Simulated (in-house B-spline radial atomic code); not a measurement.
# Rn²⁺: excited configurations

How much energy does it take to promote electrons of Rn²⁺ to other shells? Each configuration is solved by itself and compared with the reference.

The numbers are computed with in-house B-spline radial atomic code version 1 (scalar-relativistic (spin-free one-electron X2C) TPSSh, spin-polarised, spherical density, exact exchange averaged over the configuration, Fermi nucleus, basis-set limit), except any that are marked as measured or tabulated.

### Step 1. Starting point

* element: radon (Z = 86)
* charge: +2
* electrons: 84
* configuration: [Xe] 4f14 5d10 6s2 6p4
* Hamiltonian: scalar-relativistic (X2C)
* nucleus: Fermi, rms radius 5.691 fm

The outer shells:

[Xe] 4f14 5d10 6s2 6p4
```
[Xe] core
4f [↑↓][↑↓][↑↓][↑↓][↑↓][↑↓][↑↓]
5d [↑↓][↑↓][↑↓][↑↓][↑↓]
6s [↑↓]
6p [↑↓][↑ ][↑ ]
```

Where spins are not typed, each open shell is filled with up spins first.

Settings of the run:

```ini
Z = 86
electrons = 84.0
configuration = [Xe] 4f14 5d10 6s2 6p4
hamiltonian = x2c
method = tpssh
spin_polarised = True
nucleus = fermi
rms_radius = 5.6915
mass_number = 222
atomic_mass = 222.017576017
speed_of_light = 137.035999084
exact_exchange = averaged over the configuration
```

This reference run was done before. Its total energy is -23560.627281 hartree, and its levels are (the highest eight at most):

| orbital | occupation | energy (eV) | <r> (bohr) |
| --- | --- | --- | --- |
| 5p up | 3 | -151.27 | 0.8694 |
| 5p down | 3 | -151.09 | 0.8693 |
| 5d up | 5 | -67.371 | 1.076 |
| 5d down | 5 | -67.067 | 1.071 |
| 6s up | 1 | -42.005 | 1.825 |
| 6s down | 1 | -40.179 | 1.812 |
| 6p up | 3 | -26.335 | 2.231 |
| 6p down | 1 | -24.625 | 2.247 |

### Step 2. Configuration [Xe] 4f13 5d10 6s2 6p4 7d1

Settings: those of step 1 with these lines changed.

```diff
@@ -2,3 +2,3 @@
 electrons = 84.0
-configuration = [Xe] 4f14 5d10 6s2 6p4
+configuration = [Xe] 4f13 5d10 6s2 6p4 7d1
 hamiltonian = x2c
```

Run with:

```sh
> python run_scf.py task.json out
```

The settings of every run stand in task.json; they run in order.

Results of the run (chosen fields of its result record, rounded):

```text
{
  "status": "converged",
  "scf [iteration, energy, orbital gradient]": [
    [1, -23551.6298625, 0.15],
    [2, -23551.6368951, 0.0023],
    [3, -23551.6369448, 0.000733],
    [4, -23551.6369474, 0.000328],
    [5, -23551.6369488, 2.87e-05],
    [6, -23551.6369489, 9.17e-06],
    [7, -23551.6369489, 2.87e-06],
    [8, -23551.6369489, 5.28e-07]
  ],
  "energy [hartree]": {"total": -23551.6369489, "kinetic": 27939.4431015, "nuclear": -59920.0160626, "coulomb": 8855.58425147, "exact_exchange": -41.9727860323, "xc": -384.675453202},
  "orbitals [hartree, bohr; first row names the columns]": [
    ["name", "occ", "eps", "<r>"],
    ["1s up", 1.0, -3614.2346, 0.014141],
    ["1s down", 1.0, -3614.2319, 0.014141],
    ["2s up", 1.0, -660.16629, 0.062292],
    ["2s down", 1.0, -660.16431, 0.062292],
    ["2p up", 3.0, -563.57504, 0.057252],
    ["2p down", 3.0, -563.57199, 0.057252],
    ["3s up", 1.0, -163.87895, 0.16247],
    ["3s down", 1.0, -163.84242, 0.16244],
    ["3p up", 3.0, -136.34785, 0.16487],
    ["3p down", 3.0, -136.30727, 0.16484],
    ["3d up", 5.0, -108.35894, 0.15056],
    ["3d down", 5.0, -108.32366, 0.15052],
    ["4s up", 1.0, -40.707347, 0.35564],
    ["4s down", 1.0, -40.640765, 0.35571],
    ["4p up", 3.0, -31.578682, 0.37879],
    ["4p down", 3.0, -31.51366, 0.37888],
    ["4d up", 5.0, -21.096435, 0.39636],
    ["4d down", 5.0, -21.028692, 0.39653],
    ["5s up", 1.0, -8.9377531, 0.76174],
    ["5s down", 1.0, -8.9111923, 0.76273],
    ["5p up", 3.0, -6.1952341, 0.85413],
    ["5p down", 3.0, -6.1750517, 0.85495],
    ["4f up", 7.0, -9.9247929, 0.40165],
    ["4f down", 6.0, -9.8597665, 0.40208],
    ["5d up", 5.0, -3.0110244, 1.0388],
    ["5d down", 5.0, -2.9911065, 1.0355],
    ["6s up", 1.0, -1.873351, 1.7433],
    ["6s down", 1.0, -1.7963886, 1.733],
    ["6p up", 3.0, -1.2353026, 2.0835],
    ["6p down", 1.0, -1.163557, 2.0984],
    ["7d up", 1.0, -0.26559192, 6.6915]
  ],
  "sum_r [bohr^k]": {"-1": 728.7367, "1": 51.02856, "2": 100.3789},
  "energy_minus_base [hartree]": 8.99033254
}
```

It took 0.95 s on 1 thread, shared host.

energy_minus_base is the energy less that of the reference run. Meta-GGA runs start from a PBE run whose iterations are not counted.

### Step 3. Run with [Xe] 4f14 5d10 6s2 6p3 7p1

Settings: those of step 2 with these lines changed.

```diff
@@ -2,3 +2,3 @@
 electrons = 84.0
-configuration = [Xe] 4f13 5d10 6s2 6p4 7d1
+configuration = [Xe] 4f14 5d10 6s2 6p3 7p1
 hamiltonian = x2c
```

From the record:

```text
{
  "status": "converged",
  "scf [iteration, energy, orbital gradient]": [
    [1, -23560.0178742, 0.15],
    [2, -23560.0250644, 0.00232],
    [3, -23560.025111, 0.000777],
    [4, -23560.0251176, 0.000372],
    [5, -23560.0251213, 8.86e-05],
    [6, -23560.0251215, 2.65e-05],
    [7, -23560.0251215, 6.49e-06],
    [8, -23560.0251215, 8.38e-07]
  ],
  "energy [hartree]": {"total": -23560.0251215, "kinetic": 27945.6770007, "nuclear": -59999.9006165, "coulomb": 8922.48506253, "exact_exchange": -42.263368919, "xc": -386.023199366},
  "orbitals [hartree, bohr; first row names the columns]": [
    ["name", "occ", "eps", "<r>"],
    ["1s up", 1.0, -3613.2872, 0.014141],
    ["1s down", 1.0, -3613.2833, 0.014141],
    ["2s up", 1.0, -659.14535, 0.062289],
    ["2s down", 1.0, -659.14415, 0.062289],
    ["2p up", 3.0, -562.56199, 0.057248],
    ["2p down", 3.0, -562.55926, 0.057248],
    ["3s up", 1.0, -162.75079, 0.16246],
    ["3s down", 1.0, -162.74862, 0.16246],
    ["3p up", 3.0, -135.22079, 0.16486],
    ["3p down", 3.0, -135.21804, 0.16486],
    ["3d up", 5.0, -107.23874, 0.15054],
    ["3d down", 5.0, -107.23656, 0.15054],
    ["4s up", 1.0, -39.721706, 0.35657],
    ["4s down", 1.0, -39.718045, 0.35658],
    ["4p up", 3.0, -30.628378, 0.38018],
    ["4p down", 3.0, -30.624435, 0.38018],
    ["4d up", 5.0, -20.171696, 0.39876],
    ["4d down", 5.0, -20.167788, 0.39872],
    ["5s up", 1.0, -8.431107, 0.7715],
    ["5s down", 1.0, -8.4187064, 0.77184],
    ["5p up", 3.0, -5.7554542, 0.86922],
    ["5p down", 3.0, -5.7441992, 0.86887],
    ["4f up", 7.0, -8.9917892, 0.40741],
    ["4f down", 7.0, -8.9872468, 0.40732],
    ["5d up", 5.0, -2.6713912, 1.0749],
    ["5d down", 5.0, -2.6512876, 1.0656],
    ["6s up", 1.0, -1.7247318, 1.7962],
    ["6s down", 1.0, -1.6081753, 1.7806],
    ["6p up", 3.0, -1.1246692, 2.1586],
    ["7p up", 1.0, -0.3881696, 5.0205]
  ],
  "sum_r [bohr^k]": {"-1": 729.6625, "1": 48.53384, "2": 76.41052},
  "energy_minus_base [hartree]": 0.602159913
}
```

Run time: 0.86 s. Hardware: 1 thread, shared host.

### Step 4. Run with [Xe] 4f14 5d10 6s2 6p3 6f1

Settings: those of step 3 with these lines changed.

```diff
@@ -2,3 +2,3 @@
 electrons = 84.0
-configuration = [Xe] 4f14 5d10 6s2 6p3 7p1
+configuration = [Xe] 4f14 5d10 6s2 6p3 6f1
 hamiltonian = x2c
```

From the record:

```text
{
  "status": "converged",
  "scf [iteration, energy, orbital gradient]": [
    [1, -23559.8248929, 0.15],
    [2, -23559.8319074, 0.00229],
    [3, -23559.8319533, 0.000788],
    [4, -23559.8319634, 0.000352],
    [5, -23559.8319702, 4.27e-05],
    [6, -23559.8319709, 1.74e-05],
    [7, -23559.831971, 5.39e-06],
    [8, -23559.831971, 5.15e-07]
  ],
  "energy [hartree]": {"total": -23559.831971, "kinetic": 27945.4423891, "nuclear": -59995.313135, "coulomb": 8918.30390712, "exact_exchange": -42.2625783247, "xc": -386.002553905},
  "orbitals [hartree, bohr; first row names the columns]": [
    ["name", "occ", "eps", "<r>"],
    ["1s up", 1.0, -3613.3402, 0.014141],
    ["1s down", 1.0, -3613.3365, 0.014141],
    ["2s up", 1.0, -659.19684, 0.062289],
    ["2s down", 1.0, -659.19573, 0.062289],
    ["2p up", 3.0, -562.61357, 0.057248],
    ["2p down", 3.0, -562.61101, 0.057248],
    ["3s up", 1.0, -162.80103, 0.16246],
    ["3s down", 1.0, -162.79883, 0.16246],
    ["3p up", 3.0, -135.27103, 0.16486],
    ["3p down", 3.0, -135.26827, 0.16486],
    ["3d up", 5.0, -107.28905, 0.15054],
    ["3d down", 5.0, -107.28686, 0.15054],
    ["4s up", 1.0, -39.771682, 0.35657],
    ["4s down", 1.0, -39.768112, 0.35657],
    ["4p up", 3.0, -30.67832, 0.38018],
    ["4p down", 3.0, -30.674506, 0.38018],
    ["4d up", 5.0, -20.221604, 0.39876],
    ["4d down", 5.0, -20.217824, 0.39872],
    ["5s up", 1.0, -8.479955, 0.77153],
    ["5s down", 1.0, -8.4677003, 0.77182],
    ["5p up", 3.0, -5.8045702, 0.86928],
    ["5p down", 3.0, -5.7930002, 0.86886],
    ["4f up", 7.0, -9.0416065, 0.4074],
    ["4f down", 7.0, -9.0371266, 0.40732],
    ["5d up", 5.0, -2.7210027, 1.075],
    ["5d down", 5.0, -2.7001171, 1.0657],
    ["6s up", 1.0, -1.7743869, 1.7971],
    ["6s down", 1.0, -1.6585441, 1.7811],
    ["6p up", 3.0, -1.17487, 2.1558],
    ["6f up", 1.0, -0.21187399, 7.1396]
  ],
  "sum_r [bohr^k]": {"-1": 729.6092, "1": 50.64713, "2": 106.1688},
  "energy_minus_base [hartree]": 0.795310447
}
```

Run time: 0.86 s. Hardware: 1 thread, shared host.

### Step 5. Configuration [Xe] 4f13 5d10 5f1 6s2 6p4

Settings: those of step 4 with these lines changed.

```diff
@@ -2,3 +2,3 @@
 electrons = 84.0
-configuration = [Xe] 4f14 5d10 6s2 6p3 6f1
+configuration = [Xe] 4f13 5d10 5f1 6s2 6p4
 hamiltonian = x2c
```

From the record:

```text
{
  "status": "converged",
  "scf [iteration, energy, orbital gradient]": [
    [1, -23551.7755762, 0.15],
    [2, -23551.7825105, 0.00231],
    [3, -23551.7825709, 0.000719],
    [4, -23551.7825719, 0.000337],
    [5, -23551.7825722, 3.28e-05],
    [6, -23551.7825722, 4.52e-06],
    [7, -23551.7825722, 2.67e-06],
    [8, -23551.7825722, 4.17e-07]
  ],
  "energy [hartree]": {"total": -23551.7825722, "kinetic": 27939.4101822, "nuclear": -59938.8349471, "coulomb": 8874.53175818, "exact_exchange": -41.9822995699, "xc": -384.907265897},
  "orbitals [hartree, bohr; first row names the columns]": [
    ["name", "occ", "eps", "<r>"],
    ["1s up", 1.0, -3614.0141, 0.014141],
    ["1s down", 1.0, -3614.0116, 0.014141],
    ["2s up", 1.0, -659.94085, 0.062292],
    ["2s down", 1.0, -659.93918, 0.062292],
    ["2p up", 3.0, -563.35005, 0.057252],
    ["2p down", 3.0, -563.34736, 0.057252],
    ["3s up", 1.0, -163.64818, 0.16247],
    ["3s down", 1.0, -163.61093, 0.16244],
    ["3p up", 3.0, -136.11717, 0.16486],
    ["3p down", 3.0, -136.07583, 0.16483],
    ["3d up", 5.0, -108.12853, 0.15056],
    ["3d down", 5.0, -108.09271, 0.15052],
    ["4s up", 1.0, -40.476463, 0.35564],
    ["4s down", 1.0, -40.409559, 0.35571],
    ["4p up", 3.0, -31.347831, 0.37879],
    ["4p down", 3.0, -31.282619, 0.37888],
    ["4d up", 5.0, -20.865522, 0.39636],
    ["4d down", 5.0, -20.797604, 0.39653],
    ["5s up", 1.0, -8.7056235, 0.76201],
    ["5s down", 1.0, -8.6773494, 0.76276],
    ["5p up", 3.0, -5.9655042, 0.85482],
    ["5p down", 3.0, -5.9414154, 0.85521],
    ["4f up", 7.0, -9.6936636, 0.40164],
    ["4f down", 6.0, -9.6279223, 0.40207],
    ["5d up", 5.0, -2.7884902, 1.0422],
    ["5d down", 5.0, -2.7604162, 1.0378],
    ["5f up", 1.0, -0.31700752, 2.5886],
    ["6s up", 1.0, -1.6815771, 1.7672],
    ["6s down", 1.0, -1.5935985, 1.7558],
    ["6p up", 3.0, -1.0660384, 2.1401],
    ["6p down", 1.0, -0.98268945, 2.1582]
  ],
  "sum_r [bohr^k]": {"-1": 728.9552, "1": 47.23345, "2": 60.78719},
  "energy_minus_base [hartree]": 8.84470919
}
```

Run time: 0.96 s. Hardware: 1 thread, shared host.

### Step 6. [Xe] 4f14 5d10 6s1 6p4 7s1

Settings: those of step 5 with these lines changed.

```diff
@@ -2,3 +2,3 @@
 electrons = 84.0
-configuration = [Xe] 4f13 5d10 5f1 6s2 6p4
+configuration = [Xe] 4f14 5d10 6s1 6p4 7s1
 hamiltonian = x2c
```

From the record:

```text
{
  "status": "converged",
  "scf [iteration, energy, orbital gradient]": [
    [1, -23559.5632943, 0.15],
    [2, -23559.5702163, 0.00231],
    [3, -23559.5702532, 0.000772],
    [4, -23559.5702546, 0.000352],
    [5, -23559.570255, 3.42e-05],
    [6, -23559.570255, 9.64e-06],
    [7, -23559.570255, 2.22e-06],
    [8, -23559.570255, 3.77e-07]
  ],
  "energy [hartree]": {"total": -23559.570255, "kinetic": 27944.6965042, "nuclear": -59996.8522024, "coulomb": 8920.80204234, "exact_exchange": -42.2464230874, "xc": -385.97017606},
  "orbitals [hartree, bohr; first row names the columns]": [
    ["name", "occ", "eps", "<r>"],
    ["1s up", 1.0, -3613.3135, 0.014141],
    ["1s down", 1.0, -3613.3073, 0.014141],
    ["2s up", 1.0, -659.1685, 0.062289],
    ["2s down", 1.0, -659.16586, 0.062289],
    ["2p up", 3.0, -562.58453, 0.057248],
    ["2p down", 3.0, -562.58152, 0.057248],
    ["3s up", 1.0, -162.77415, 0.16246],
    ["3s down", 1.0, -162.77079, 0.16246],
    ["3p up", 3.0, -135.24393, 0.16486],
    ["3p down", 3.0, -135.24077, 0.16486],
    ["3d up", 5.0, -107.26179, 0.15054],
    ["3d down", 5.0, -107.25922, 0.15054],
    ["4s up", 1.0, -39.745261, 0.35657],
    ["4s down", 1.0, -39.739946, 0.35658],
    ["4p up", 3.0, -30.651757, 0.38018],
    ["4p down", 3.0, -30.646871, 0.38016],
    ["4d up", 5.0, -20.195083, 0.39876],
    ["4d down", 5.0, -20.189894, 0.39871],
    ["5s up", 1.0, -8.453699, 0.77145],
    ["5s down", 1.0, -8.4386409, 0.77178],
    ["5p up", 3.0, -5.7776176, 0.86909],
    ["5p down", 3.0, -5.7639485, 0.86787],
    ["4f up", 7.0, -9.0151672, 0.4074],
    ["4f down", 7.0, -9.0092313, 0.4073],
    ["5d up", 5.0, -2.6913746, 1.0725],
    ["5d down", 5.0, -2.663929, 1.0623],
    ["6s up", 1.0, -1.7243865, 1.7875],
    ["6p up", 3.0, -1.1171672, 2.1621],
    ["6p down", 1.0, -1.0010809, 2.1921],
    ["7s up", 1.0, -0.51212133, 3.9956]
  ],
  "sum_r [bohr^k]": {"-1": 729.6232, "1": 47.88999, "2": 68.23164},
  "energy_minus_base [hartree]": 1.0570264
}
```

Run time: 0.85 s. Hardware: 1 thread, shared host.

### Step 7. Configuration [Kr] 4d9 4f14 5s2 5p6 5d10 6s2 6p4 6d1

Settings: those of step 6 with these lines changed.

```diff
@@ -2,3 +2,3 @@
 electrons = 84.0
-configuration = [Xe] 4f14 5d10 6s1 6p4 7s1
+configuration = [Kr] 4d9 4f14 5s2 5p6 5d10 6s2 6p4 6d1
 hamiltonian = x2c
```

From the record:

```text
{
  "status": "converged",
  "scf [iteration, energy, orbital gradient]": [
    [1, -23540.7337609, 0.15],
    [2, -23540.7406264, 0.00246],
    [3, -23540.7406807, 0.000781],
    [4, -23540.7406817, 0.000354],
    [5, -23540.7406821, 3.67e-05],
    [6, -23540.7406821, 1.93e-06],
    [7, -23540.7406821, 6.84e-07]
  ],
  "energy [hartree]": {"total": -23540.7406821, "kinetic": 27927.4039934, "nuclear": -59906.4254029, "coulomb": 8864.70699427, "exact_exchange": -41.8788069106, "xc": -384.547459969},
  "orbitals [hartree, bohr; first row names the columns]": [
    ["name", "occ", "eps", "<r>"],
    ["1s up", 1.0, -3614.3975, 0.014141],
    ["1s down", 1.0, -3614.3948, 0.014141],
    ["2s up", 1.0, -660.27986, 0.062286],
    ["2s down", 1.0, -660.24201, 0.062285],
    ["2p up", 3.0, -563.69875, 0.057245],
    ["2p down", 3.0, -563.66377, 0.057243],
    ["3s up", 1.0, -163.7346, 0.16242],
    ["3s down", 1.0, -163.71872, 0.16241],
    ["3p up", 3.0, -136.2048, 0.16481],
    ["3p down", 3.0, -136.18535, 0.1648],
    ["3d up", 5.0, -108.24996, 0.15047],
    ["3d down", 5.0, -108.21377, 0.15049],
    ["4s up", 1.0, -40.566219, 0.35569],
    ["4s down", 1.0, -40.475983, 0.35572],
    ["4p up", 3.0, -31.441516, 0.37882],
    ["4p down", 3.0, -31.348467, 0.37892],
    ["4d up", 5.0, -20.961633, 0.39637],
    ["4d down", 4.0, -20.884854, 0.39678],
    ["4f up", 7.0, -9.7634662, 0.40203],
    ["4f down", 7.0, -9.694886, 0.40231],
    ["5s up", 1.0, -8.7906836, 0.76161],
    ["5s down", 1.0, -8.7655281, 0.76255],
    ["5p up", 3.0, -6.0475678, 0.85394],
    ["5p down", 3.0, -6.0280681, 0.85472],
    ["5d up", 5.0, -2.8627935, 1.0389],
    ["5d down", 5.0, -2.8425219, 1.0351],
    ["6s up", 1.0, -1.7319847, 1.7582],
    ["6s down", 1.0, -1.6502968, 1.74],
    ["6p up", 3.0, -1.1088504, 2.1236],
    ["6p down", 1.0, -1.0250925, 2.1278],
    ["6d up", 1.0, -0.48423373, 3.1406]
  ],
  "sum_r [bohr^k]": {"-1": 728.5798, "1": 47.65642, "2": 62.85303},
  "energy_minus_base [hartree]": 19.8865994
}
```

Wall time 0.88 s (1 thread, shared host).

### Step 8. Energies above the reference

| net move | configuration | 2|M_S|+1 | energy above the reference (eV) | largest <r> (bohr) |
| --- | --- | --- | --- | --- |
| 6p → 7p | [Xe] 4f14 5d10 6s2 6p3 7p1 | 5 | 16.386 | 5.02 |
| 6p → 6f | [Xe] 4f14 5d10 6s2 6p3 6f1 | 5 | 21.641 | 7.14 |
| 6s → 7s | [Xe] 4f14 5d10 6s1 6p4 7s1 | 5 | 28.763 | 4.00 |
| 4f → 5f | [Xe] 4f13 5d10 5f1 6s2 6p4 | 5 | 240.68 | 2.59 |
| 4f → 7d | [Xe] 4f13 5d10 6s2 6p4 7d1 | 5 | 244.64 | 6.69 |
| 4d → 6d | [Kr] 4d9 4f14 5s2 5p6 5d10 6s2 6p4 6d1 | 5 | 541.14 | 3.14 |

**Reading.** The lowest of them is 6p → 7p at 16.386 eV and the highest 4d → 6d at 541.14 eV. 3 of them lie more than 60 % above minus the reference's highest level (24.625 eV), in the range where a state can decay by emitting an electron. The reference has 2|M_S|+1 = 3; 6 of the configurations differ from it in spin. These are spherical averages at the typed spins, not spectroscopic levels.
